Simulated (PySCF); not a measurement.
**C₂H₉BN₂: core binding energies at several levels of theory**

How much do the core binding energies of C₂H₉BN₂ (`CNBNC`) depend on the level of theory, and what does each level cost?

Programs: PySCF 2.14.0, with density-fitted response routines of our own. Each step states its level of theory. These are calculated values for one molecule in the gas phase, unless marked as measured. Atoms are numbered from 0 throughout.

**1. The starting structure**

14 atoms, charge 0, multiplicity 1; geometry from: GFN2-xTB. The atoms were then displaced at random by about 0.01 Å, so the start is not that level's minimum.

Bonds of the start (Å): C0–N1 1.42, N1–B2 1.39, B2–N3 1.44, N3–C4 1.40, C0–H5 1.08, C0–H6 1.10, C0–H7 1.12, N1–H8 0.99, B2–H9 1.19, N3–H10 1.01, C4–H11 1.10, C4–H12 1.10, C4–H13 1.08.

**2. Geometry optimisation at PBE0-D3(BJ)/def2-SVP**

Job settings and geometry (Å):

```
{"job": {"xc": "PBE0", "basis": "def2-SVP", "d3": "d3bj", "grid": 1, "shake": 0.01, "kind": "geom"}, "charge": 0, "multiplicity": 1}
C     -2.409730    -0.133140     0.754080
N     -1.251100    -0.328700    -0.042750
B      0.027690     0.149930     0.211850
N      1.132450    -0.148770    -0.660960
C      2.472640     0.250360    -0.548200
H     -2.857870    -1.049720     1.101570
H     -2.163660     0.497800     1.615040
H     -3.188740     0.420390     0.171030
H     -1.425090    -0.879580    -0.841120
H      0.247820     0.800900     1.184080
H      0.922050    -0.715330    -1.470170
H      3.150590    -0.607120    -0.461070
H      2.561840     0.865230     0.353870
H      2.773940     0.862670    -1.389940
```

Launch:

```
$ OMP_NUM_THREADS=1 python probes_run.py task.json out
```

This one command runs all jobs of the session in turn.

The log of the run:

```text
step   0  E = -215.63358494  max force = 0.042036
step   1  E = -215.63670193  max force = 0.013596
step   2  E = -215.63672645  max force = 0.010720
step   3  E = -215.63806641  max force = 0.004464
step   4  E = -215.63820278  max force = 0.002614
step   5  E = -215.63835049  max force = 0.001824
step   6  E = -215.63843103  max force = 0.000946
step   7  E = -215.63848331  max force = 0.000423
step   8  E = -215.63851443  max force = 0.000726
step   9  E = -215.63853163  max force = 0.000474
step  10  E = -215.63855210  max force = 0.000412
step  11  E = -215.63856613  max force = 0.000303
optimisation converged
```

Run time: 72 s. Hardware: 1 thread of Arm Neoverse N1, shared host; peak memory 0.47 GiB.

Along the way:

```csv
step,energy from step 0 (eV),largest force component (eV/Å)
0,0.0000,2.1616
1,-0.0848,0.6991
2,-0.0855,0.5512
3,-0.1219,0.2295
4,-0.1257,0.1344
5,-0.1297,0.0938
6,-0.1319,0.0486
7,-0.1333,0.0218
8,-0.1341,0.0373
9,-0.1346,0.0244
10,-0.1352,0.0212
11,-0.1355,0.0156
```

Distances of close pairs at the start and the end, largest changes first:

```csv
bond,before (Å),after (Å),change (Å)
N3–C4,1.403,1.437,+0.034
N1–H8,0.985,1.013,+0.028
C0–H5,1.078,1.106,+0.028
B2–N3,1.439,1.413,-0.026
N1–B2,1.389,1.413,+0.024
B2–H9,1.191,1.214,+0.023
C4–H13,1.084,1.105,+0.022
C0–N1,1.420,1.436,+0.017
```

The end geometry stands in the next job.

```csv
at the end point,value
"rotational constants (GHz, main isotopes)","26.223, 1.975, 1.880"
dipole moment (D),1.58
```

**3. Core-electron binding energies: SCAN, X2C**

Job settings and geometry (Å):

```
{"job": {"kind": "xps"}, "charge": 0, "multiplicity": 1}
C     -2.323461    -0.398525     0.968779
N     -1.245592    -0.472393     0.022199
B      0.033396     0.110304     0.170528
N      1.039650     0.010253    -0.817027
C      2.369678     0.546300    -0.730416
H     -2.645706    -1.393661     1.326690
H     -1.996296     0.174481     1.847764
H     -3.217099     0.108900     0.560581
H     -1.465051    -0.997623    -0.816159
H      0.279088     0.721825     1.190146
H      0.849173    -0.488721    -1.678259
H      3.149326    -0.237827    -0.748882
H      2.479640     1.093197     0.216524
H      2.597022     1.254806    -1.547865
```

Method: delta-SCF UKS SCAN, pcX-2 on the ionised atom, pcseg-1 elsewhere, spin-free X2C.

The log of the run:

```text
ground state, core basis on atom 0 (C), 146 functions
  cycle   1  E = -215.93306390  |g| = 5.34e-01
  cycle   2  E = -215.87870299  |g| = 7.14e-01
  cycle   3  E = -216.00399249  |g| = 7.76e-02
  cycle   4  E = -216.00528652  |g| = 2.79e-02
  cycle   5  E = -216.00547288  |g| = 6.32e-03
  cycle   6  E = -216.00547947  |g| = 3.66e-03
  cycle   7  E = -216.00548180  |g| = 1.01e-03
  cycle   8  E = -216.00548171  |g| = 3.95e-04
  E(ground) = -216.01882557 Eh
hole in C 1s of atom 0
  cycle   1  E = -204.74519535  |g| = 1.50e+00
  cycle   2  E = -202.11694047  |g| = 2.39e+00
  cycle   3  E = -204.78245113  |g| = 1.01e+00
  cycle   4  E = -205.24121940  |g| = 3.63e-01
  cycle   5  E = -205.28994517  |g| = 1.20e-01
  cycle   6  E = -205.29503770  |g| = 3.58e-02
  cycle   7  E = -205.29567608  |g| = 1.14e-02
  cycle   8  E = -205.29572909  |g| = 5.88e-03
  cycle   9  E = -205.29574797  |g| = 1.69e-03
  cycle  10  E = -205.29575031  |g| = 7.40e-04
  cycle  11  E = -205.29575064  |g| = 2.09e-04
  E(ion) = -205.30812816 Eh   <S^2> = 0.7695   hole on atom = 1.000   binding energy = 291.453 eV
ground state, core basis on atom 1 (N), 146 functions
  cycle   1  E = -216.01818746  |g| = 7.43e-02
  cycle   2  E = -216.01812195  |g| = 2.69e-02
  cycle   3  E = -216.01809007  |g| = 3.01e-02
  cycle   4  E = -216.01827273  |g| = 5.01e-03
  cycle   5  E = -216.01827755  |g| = 5.12e-04
  cycle   6  E = -216.01827683  |g| = 1.70e-04
  E(ground) = -216.02986464 Eh
hole in N 1s of atom 1
  cycle   1  E = -200.45455980  |g| = 1.87e+00
  cycle   2  E = -199.77025680  |g| = 2.10e+00
  cycle   3  E = -201.07008852  |g| = 4.67e-01
  cycle   4  E = -201.08867782  |g| = 3.73e-01
  cycle   5  E = -201.15641076  |g| = 5.46e-02
  cycle   6  E = -201.15772957  |g| = 1.10e-02
  cycle   7  E = -201.15778066  |g| = 4.89e-03
  cycle   8  E = -201.15779386  |g| = 1.32e-03
  cycle   9  E = -201.15779477  |g| = 4.59e-04
  E(ion) = -201.16827394 Eh   <S^2> = 0.7646   hole on atom = 1.000   binding energy = 404.404 eV
ground state, core basis on atom 2 (B), 146 functions
  cycle   1  E = -216.00011541  |g| = 4.96e-02
  cycle   2  E = -216.00006880  |g| = 2.70e-02
  cycle   3  E = -216.00018858  |g| = 1.63e-02
  cycle   4  E = -216.00025217  |g| = 4.56e-03
  cycle   5  E = -216.00025736  |g| = 7.37e-04
  cycle   6  E = -216.00025729  |g| = 1.91e-04
  E(ground) = -216.01498674 Eh
hole in B 1s of atom 2
  cycle   1  E = -208.42487120  |g| = 1.18e+00
  cycle   2  E = -207.69341365  |g| = 1.57e+00
  cycle   3  E = -208.76132259  |g| = 3.61e-01
  cycle   4  E = -208.81681860  |g| = 1.76e-01
  cycle   5  E = -208.83101134  |g| = 4.19e-02
  cycle   6  E = -208.83195714  |g| = 1.50e-02
  cycle   7  E = -208.83216682  |g| = 9.59e-03
  cycle   8  E = -208.83225266  |g| = 6.68e-03
  cycle   9  E = -208.83227081  |g| = 6.71e-03
  cycle  10  E = -208.83230909  |g| = 1.40e-03
  cycle  11  E = -208.83231126  |g| = 3.29e-04
  E(ion) = -208.84756811 Eh   <S^2> = 0.8011   hole on atom = 1.000   binding energy = 195.035 eV
```

It took 28 s on 1 thread of Arm Neoverse N1, shared host; peak memory 0.52 GiB.

The holes in one table. −ε is the ground-state orbital energy:

```csv
hole,stands for,environment,ΔSCF (eV),−ε (eV),⟨S²⟩
C1s on C0,"C0, C4",methyl carbon bonded to N,291.45,274.1,0.770
N1s on N1,"N1, N3","nitrogen bonded to C, B, H",404.40,385.4,0.765
B1s on B2,B2,"boron bonded to 2 N, H",195.04,179.2,0.801
```

Each hole run stands for the others of its class of like atoms.

**4. Core-electron binding energies: B3LYP, X2C**

The job, as its differences from that of step 3:

```diff
@@ -1,2 +1,2 @@
-{"job": {"kind": "xps"}, "charge": 0, "multiplicity": 1}
+{"job": {"kind": "xps", "xc": "B3LYP"}, "charge": 0, "multiplicity": 1}
 C     -2.323461    -0.398525     0.968779
```

Level: delta-SCF UKS B3LYP, pcX-2 on the ionised atom, pcseg-1 elsewhere, spin-free X2C.

The log of the run:

```text
ground state, core basis on atom 0 (C), 146 functions
  cycle   1  E = -216.08377146  |g| = 4.45e-01
  cycle   2  E = -216.06212828  |g| = 5.55e-01
  cycle   3  E = -216.13366559  |g| = 6.35e-02
  cycle   4  E = -216.13448321  |g| = 2.13e-02
  cycle   5  E = -216.13458832  |g| = 3.97e-03
  cycle   6  E = -216.13458998  |g| = 1.84e-03
  cycle   7  E = -216.13459108  |g| = 3.77e-04
  E(ground) = -216.13481904 Eh
hole in C 1s of atom 0
  cycle   1  E = -204.87715435  |g| = 1.51e+00
  cycle   2  E = -203.68867323  |g| = 1.99e+00
  cycle   3  E = -205.25333336  |g| = 5.94e-01
  cycle   4  E = -205.37617581  |g| = 3.28e-01
  cycle   5  E = -205.41869157  |g| = 6.68e-02
  cycle   6  E = -205.42061365  |g| = 1.85e-02
  cycle   7  E = -205.42080436  |g| = 4.87e-03
  cycle   8  E = -205.42081887  |g| = 2.87e-03
  cycle   9  E = -205.42082387  |g| = 9.67e-04
  cycle  10  E = -205.42082481  |g| = 2.39e-04
  E(ion) = -205.42104603 Eh   <S^2> = 0.7600   hole on atom = 1.000   binding energy = 291.537 eV
ground state, core basis on atom 1 (N), 146 functions
  cycle   1  E = -216.14591408  |g| = 5.27e-02
  cycle   2  E = -216.14585854  |g| = 2.28e-02
  cycle   3  E = -216.14583301  |g| = 2.52e-02
  cycle   4  E = -216.14595922  |g| = 1.79e-03
  cycle   5  E = -216.14595947  |g| = 1.92e-04
  E(ground) = -216.14592764 Eh
hole in N 1s of atom 1
  cycle   1  E = -200.59154390  |g| = 1.88e+00
  cycle   2  E = -200.06755831  |g| = 2.03e+00
  cycle   3  E = -201.23851958  |g| = 3.59e-01
  cycle   4  E = -201.25686201  |g| = 2.60e-01
  cycle   5  E = -201.28706740  |g| = 3.57e-02
  cycle   6  E = -201.28756063  |g| = 6.20e-03
  cycle   7  E = -201.28757793  |g| = 2.27e-03
  cycle   8  E = -201.28758057  |g| = 5.67e-04
  cycle   9  E = -201.28758114  |g| = 2.08e-04
  E(ion) = -201.28761953 Eh   <S^2> = 0.7583   hole on atom = 1.000   binding energy = 404.315 eV
ground state, core basis on atom 2 (B), 146 functions
  cycle   1  E = -216.13167641  |g| = 3.45e-02
  cycle   2  E = -216.13166796  |g| = 1.69e-02
  cycle   3  E = -216.13169170  |g| = 1.39e-02
  cycle   4  E = -216.13173251  |g| = 2.74e-03
  cycle   5  E = -216.13173381  |g| = 4.15e-04
  E(ground) = -216.13177092 Eh
hole in B 1s of atom 2
  cycle   1  E = -208.53937234  |g| = 1.18e+00
  cycle   2  E = -208.03312779  |g| = 1.44e+00
  cycle   3  E = -208.89771578  |g| = 3.29e-01
  cycle   4  E = -208.94088211  |g| = 1.58e-01
  cycle   5  E = -208.95162074  |g| = 2.73e-02
  cycle   6  E = -208.95197147  |g| = 9.14e-03
  cycle   7  E = -208.95201266  |g| = 2.20e-03
  cycle   8  E = -208.95201879  |g| = 1.56e-03
  cycle   9  E = -208.95202064  |g| = 1.35e-03
  cycle  10  E = -208.95202270  |g| = 2.50e-04
  E(ion) = -208.95206519 Eh   <S^2> = 0.7632   hole on atom = 1.000   binding energy = 195.370 eV
```

Run time: 29 s. Hardware: 1 thread of Arm Neoverse N1, shared host; peak memory 0.56 GiB.

The holes in one table. −ε is the ground-state orbital energy:

```csv
hole,stands for,environment,ΔSCF (eV),−ε (eV),⟨S²⟩
C1s on C0,"C0, C4",methyl carbon bonded to N,291.54,277.4,0.760
N1s on N1,"N1, N3","nitrogen bonded to C, B, H",404.32,389.1,0.758
B1s on B2,B2,"boron bonded to 2 N, H",195.37,182.9,0.763
```

Each hole run stands for the others of its class of like atoms.

**5. Core-electron binding energies: PBE0, X2C**

The job, as its differences from that of step 4:

```diff
@@ -1,2 +1,2 @@
-{"job": {"kind": "xps", "xc": "B3LYP"}, "charge": 0, "multiplicity": 1}
+{"job": {"kind": "xps", "xc": "PBE0"}, "charge": 0, "multiplicity": 1}
 C     -2.323461    -0.398525     0.968779
```

With the program's defaults for keys left out, this is: delta-SCF UKS PBE0, pcX-2 on the ionised atom, pcseg-1 elsewhere, spin-free X2C.

The log of the run:

```text
ground state, core basis on atom 0 (C), 146 functions
  cycle   1  E = -215.81729738  |g| = 3.82e-01
  cycle   2  E = -215.81371979  |g| = 4.21e-01
  cycle   3  E = -215.85486367  |g| = 5.28e-02
  cycle   4  E = -215.85540832  |g| = 1.88e-02
  cycle   5  E = -215.85549067  |g| = 2.63e-03
  cycle   6  E = -215.85549187  |g| = 1.28e-03
  cycle   7  E = -215.85549195  |g| = 2.46e-04
  E(ground) = -215.85577686 Eh
hole in C 1s of atom 0
  cycle   1  E = -204.62071573  |g| = 1.51e+00
  cycle   2  E = -204.31110442  |g| = 1.56e+00
  cycle   3  E = -205.13674026  |g| = 2.55e-01
  cycle   4  E = -205.15925898  |g| = 9.47e-02
  cycle   5  E = -205.16293485  |g| = 2.65e-02
  cycle   6  E = -205.16322227  |g| = 7.92e-03
  cycle   7  E = -205.16325309  |g| = 2.84e-03
  cycle   8  E = -205.16325933  |g| = 1.28e-03
  cycle   9  E = -205.16326110  |g| = 3.85e-04
  E(ion) = -205.16351674 Eh   <S^2> = 0.7631   hole on atom = 1.000   binding energy = 290.951 eV
ground state, core basis on atom 1 (N), 146 functions
  cycle   1  E = -215.86740280  |g| = 7.26e-02
  cycle   2  E = -215.86736944  |g| = 2.01e-02
  cycle   3  E = -215.86732727  |g| = 2.49e-02
  cycle   4  E = -215.86744838  |g| = 1.82e-03
  cycle   5  E = -215.86744886  |g| = 1.62e-04
  E(ground) = -215.86749273 Eh
hole in N 1s of atom 1
  cycle   1  E = -200.32769240  |g| = 1.87e+00
  cycle   2  E = -199.93958551  |g| = 1.91e+00
  cycle   3  E = -200.98340780  |g| = 3.31e-01
  cycle   4  E = -201.00468505  |g| = 2.12e-01
  cycle   5  E = -201.02469698  |g| = 3.09e-02
  cycle   6  E = -201.02507019  |g| = 5.08e-03
  cycle   7  E = -201.02508271  |g| = 2.10e-03
  cycle   8  E = -201.02508598  |g| = 6.19e-04
  cycle   9  E = -201.02508629  |g| = 1.89e-04
  E(ion) = -201.02516141 Eh   <S^2> = 0.7602   hole on atom = 1.000   binding energy = 403.880 eV
ground state, core basis on atom 2 (B), 146 functions
  cycle   1  E = -215.85196142  |g| = 4.81e-02
  cycle   2  E = -215.85191572  |g| = 2.44e-02
  cycle   3  E = -215.85195910  |g| = 1.98e-02
  cycle   4  E = -215.85204264  |g| = 2.56e-03
  cycle   5  E = -215.85204475  |g| = 3.66e-04
  E(ground) = -215.85213724 Eh
hole in B 1s of atom 2
  cycle   1  E = -208.28635597  |g| = 1.18e+00
  cycle   2  E = -207.90440868  |g| = 1.33e+00
  cycle   3  E = -208.64789319  |g| = 3.16e-01
  cycle   4  E = -208.68944032  |g| = 1.36e-01
  cycle   5  E = -208.69736756  |g| = 2.31e-02
  cycle   6  E = -208.69763370  |g| = 7.70e-03
  cycle   7  E = -208.69766960  |g| = 2.38e-03
  cycle   8  E = -208.69768017  |g| = 1.39e-03
  cycle   9  E = -208.69768392  |g| = 1.46e-03
  cycle  10  E = -208.69768555  |g| = 3.05e-04
  E(ion) = -208.69775781 Eh   <S^2> = 0.7708   hole on atom = 1.000   binding energy = 194.681 eV
```

Run time: 28 s. Hardware: 1 thread of Arm Neoverse N1, shared host; peak memory 0.56 GiB.

Binding energies by hole, beside the orbital energy of the ground state; the difference holds orbital relaxation and, for a density functional, its self-interaction error:

```csv
hole,stands for,environment,ΔSCF (eV),−ε (eV),⟨S²⟩
C1s on C0,"C0, C4",methyl carbon bonded to N,290.95,278.7,0.763
N1s on N1,"N1, N3","nitrogen bonded to C, B, H",403.88,391.0,0.760
B1s on B2,B2,"boron bonded to 2 N, H",194.68,183.8,0.771
```

Each hole run stands for the others of its class of like atoms.

**6. X-ray photoelectron lines: PBE, X2C**

The job, as its differences from that of step 5:

```diff
@@ -1,2 +1,2 @@
-{"job": {"kind": "xps", "xc": "PBE0"}, "charge": 0, "multiplicity": 1}
+{"job": {"kind": "xps", "xc": "PBE"}, "charge": 0, "multiplicity": 1}
 C     -2.323461    -0.398525     0.968779
```

With the program's defaults for keys left out, this is: delta-SCF UKS PBE, pcX-2 on the ionised atom, pcseg-1 elsewhere, spin-free X2C.

The log of the run:

```text
ground state, core basis on atom 0 (C), 146 functions
  cycle   1  E = -215.74757161  |g| = 5.37e-01
  cycle   2  E = -215.64980933  |g| = 8.38e-01
  cycle   3  E = -215.82420687  |g| = 1.03e-01
  cycle   4  E = -215.82654637  |g| = 3.21e-02
  cycle   5  E = -215.82677416  |g| = 7.06e-03
  cycle   6  E = -215.82677991  |g| = 4.33e-03
  cycle   7  E = -215.82678484  |g| = 9.65e-04
  cycle   8  E = -215.82678463  |g| = 2.22e-04
  E(ground) = -215.82710464 Eh
hole in C 1s of atom 0
  cycle   1  E = -204.60449790  |g| = 1.52e+00
  cycle   2  E = -201.62598386  |g| = 2.60e+00
  cycle   3  E = -204.53518544  |g| = 1.11e+00
  cycle   4  E = -205.07207426  |g| = 4.37e-01
  cycle   5  E = -205.14139918  |g| = 1.35e-01
  cycle   6  E = -205.14796819  |g| = 4.72e-02
  cycle   7  E = -205.14913709  |g| = 8.52e-03
  cycle   8  E = -205.14916035  |g| = 4.95e-03
  cycle   9  E = -205.14917185  |g| = 6.12e-04
  cycle  10  E = -205.14917333  |g| = 1.75e-04
  E(ion) = -205.14946431 Eh   <S^2> = 0.7606   hole on atom = 1.000   binding energy = 290.553 eV
ground state, core basis on atom 1 (N), 146 functions
  cycle   1  E = -215.83822743  |g| = 9.10e-02
  cycle   2  E = -215.83797913  |g| = 3.95e-02
  cycle   3  E = -215.83749272  |g| = 6.22e-02
  cycle   4  E = -215.83829659  |g| = 5.26e-03
  cycle   5  E = -215.83830296  |g| = 4.85e-04
  E(ground) = -215.83832192 Eh
hole in N 1s of atom 1
  cycle   1  E = -200.30852159  |g| = 1.89e+00
  cycle   2  E = -199.24588325  |g| = 2.36e+00
  cycle   3  E = -200.88263830  |g| = 5.39e-01
  cycle   4  E = -200.86910701  |g| = 5.33e-01
  cycle   5  E = -201.00475273  |g| = 7.63e-02
  cycle   6  E = -201.00722143  |g| = 1.59e-02
  cycle   7  E = -201.00731844  |g| = 6.54e-03
  cycle   8  E = -201.00733981  |g| = 8.52e-04
  cycle   9  E = -201.00734036  |g| = 2.73e-04
  E(ion) = -201.00742020 Eh   <S^2> = 0.7583   hole on atom = 1.000   binding energy = 403.569 eV
ground state, core basis on atom 2 (B), 146 functions
  cycle   1  E = -215.82346294  |g| = 5.79e-02
  cycle   2  E = -215.82331055  |g| = 3.13e-02
  cycle   3  E = -215.82318294  |g| = 3.95e-02
  cycle   4  E = -215.82352807  |g| = 6.33e-03
  cycle   5  E = -215.82353847  |g| = 1.02e-03
  cycle   6  E = -215.82353825  |g| = 2.44e-04
  E(ground) = -215.82363060 Eh
hole in B 1s of atom 2
  cycle   1  E = -208.27100442  |g| = 1.19e+00
  cycle   2  E = -207.28669231  |g| = 1.75e+00
  cycle   3  E = -208.60907179  |g| = 3.83e-01
  cycle   4  E = -208.66409252  |g| = 2.31e-01
  cycle   5  E = -208.68733752  |g| = 5.73e-02
  cycle   6  E = -208.68885932  |g| = 1.83e-02
  cycle   7  E = -208.68900426  |g| = 4.16e-03
  cycle   8  E = -208.68899718  |g| = 5.79e-03
  cycle   9  E = -208.68901423  |g| = 9.14e-04
  cycle  10  E = -208.68901485  |g| = 2.16e-04
  E(ion) = -208.68909410 Eh   <S^2> = 0.7679   hole on atom = 1.000   binding energy = 194.141 eV
```

Wall time 18 s (1 thread of Arm Neoverse N1, shared host); peak memory 0.52 GiB.

The holes in one table. −ε is the ground-state orbital energy:

```csv
hole,stands for,environment,ΔSCF (eV),−ε (eV),⟨S²⟩
C1s on C0,"C0, C4",methyl carbon bonded to N,290.55,269.5,0.761
N1s on N1,"N1, N3","nitrogen bonded to C, B, H",403.57,380.2,0.758
B1s on B2,B2,"boron bonded to 2 N, H",194.14,176.1,0.768
```

Each hole run stands for the others of its class of like atoms.

**7. Core-electron binding energies: HF, X2C**

The job, as its differences from that of step 6:

```diff
@@ -1,2 +1,2 @@
-{"job": {"kind": "xps", "xc": "PBE"}, "charge": 0, "multiplicity": 1}
+{"job": {"kind": "xps", "xc": "HF"}, "charge": 0, "multiplicity": 1}
 C     -2.323461    -0.398525     0.968779
```

Method: delta-SCF UKS HF, pcX-2 on the ionised atom, pcseg-1 elsewhere, spin-free X2C.

The log of the run:

```text
ground state, core basis on atom 0 (C), 146 functions
  cycle   1  E = -214.62840185  |g| = 3.98e-01
  cycle   2  E = -214.67968433  |g| = 1.21e-01
  cycle   3  E = -214.68380075  |g| = 4.51e-02
  cycle   4  E = -214.68438837  |g| = 5.10e-03
  cycle   5  E = -214.68439839  |g| = 1.94e-03
  cycle   6  E = -214.68439956  |g| = 4.49e-04
  E(ground) = -214.68439956 Eh
hole in C 1s of atom 0
  cycle   1  E = -203.43441483  |g| = 1.49e+00
  cycle   2  E = -203.79642745  |g| = 7.36e-01
  cycle   3  E = -203.97068215  |g| = 1.04e-01
  cycle   4  E = -203.97525806  |g| = 2.42e-02
  cycle   5  E = -203.97583646  |g| = 1.60e-02
  cycle   6  E = -203.97629097  |g| = 8.79e-03
  cycle   7  E = -203.97649441  |g| = 2.57e-03
  cycle   8  E = -203.97650950  |g| = 6.96e-04
  cycle   9  E = -203.97651030  |g| = 2.12e-04
  E(ion) = -203.97651030 Eh   <S^2> = 0.7883   hole on atom = 1.000   binding energy = 291.377 eV
ground state, core basis on atom 1 (N), 146 functions
  cycle   1  E = -214.69754460  |g| = 2.99e-02
  cycle   2  E = -214.69761941  |g| = 4.34e-03
  cycle   3  E = -214.69762358  |g| = 2.27e-03
  cycle   4  E = -214.69762465  |g| = 3.25e-04
  E(ground) = -214.69762465 Eh
hole in N 1s of atom 1
  cycle   1  E = -199.15948421  |g| = 1.85e+00
  cycle   2  E = -199.58073014  |g| = 1.01e+00
  cycle   3  E = -199.84915128  |g| = 1.12e-01
  cycle   4  E = -199.85364194  |g| = 2.66e-02
  cycle   5  E = -199.85412301  |g| = 1.50e-02
  cycle   6  E = -199.85439594  |g| = 6.55e-03
  cycle   7  E = -199.85446538  |g| = 2.08e-03
  cycle   8  E = -199.85447196  |g| = 7.32e-04
  cycle   9  E = -199.85447275  |g| = 2.81e-04
  E(ion) = -199.85447275 Eh   <S^2> = 0.7748   hole on atom = 1.000   binding energy = 403.903 eV
ground state, core basis on atom 2 (B), 146 functions
  cycle   1  E = -214.68063565  |g| = 2.78e-02
  cycle   2  E = -214.68075407  |g| = 8.25e-03
  cycle   3  E = -214.68076694  |g| = 3.40e-03
  cycle   4  E = -214.68076953  |g| = 3.85e-04
  E(ground) = -214.68076953 Eh
hole in B 1s of atom 2
  cycle   1  E = -207.10247435  |g| = 1.16e+00
  cycle   2  E = -207.38999081  |g| = 5.01e-01
  cycle   3  E = -207.49012385  |g| = 1.22e-01
  cycle   4  E = -207.49656989  |g| = 2.77e-02
  cycle   5  E = -207.49711815  |g| = 1.29e-02
  cycle   6  E = -207.49744157  |g| = 8.42e-03
  cycle   7  E = -207.49769351  |g| = 4.50e-03
  cycle   8  E = -207.49777948  |g| = 2.42e-03
  cycle   9  E = -207.49780609  |g| = 1.18e-03
  cycle  10  E = -207.49781248  |g| = 3.83e-04
  E(ion) = -207.49781248 Eh   <S^2> = 0.7930   hole on atom = 1.000   binding energy = 195.458 eV
```

Wall time 14 s (1 thread of Arm Neoverse N1, shared host); peak memory 0.55 GiB.

The holes in one table. −ε is the ground-state orbital energy:

```csv
hole,stands for,environment,ΔSCF (eV),−ε (eV),⟨S²⟩
C1s on C0,"C0, C4",methyl carbon bonded to N,291.38,306.1,0.788
N1s on N1,"N1, N3","nitrogen bonded to C, B, H",403.90,422.8,0.775
B1s on B2,B2,"boron bonded to 2 N, H",195.46,206.2,0.793
```

Each hole run stands for the others of its class of like atoms.

[end of part 1 of 2]
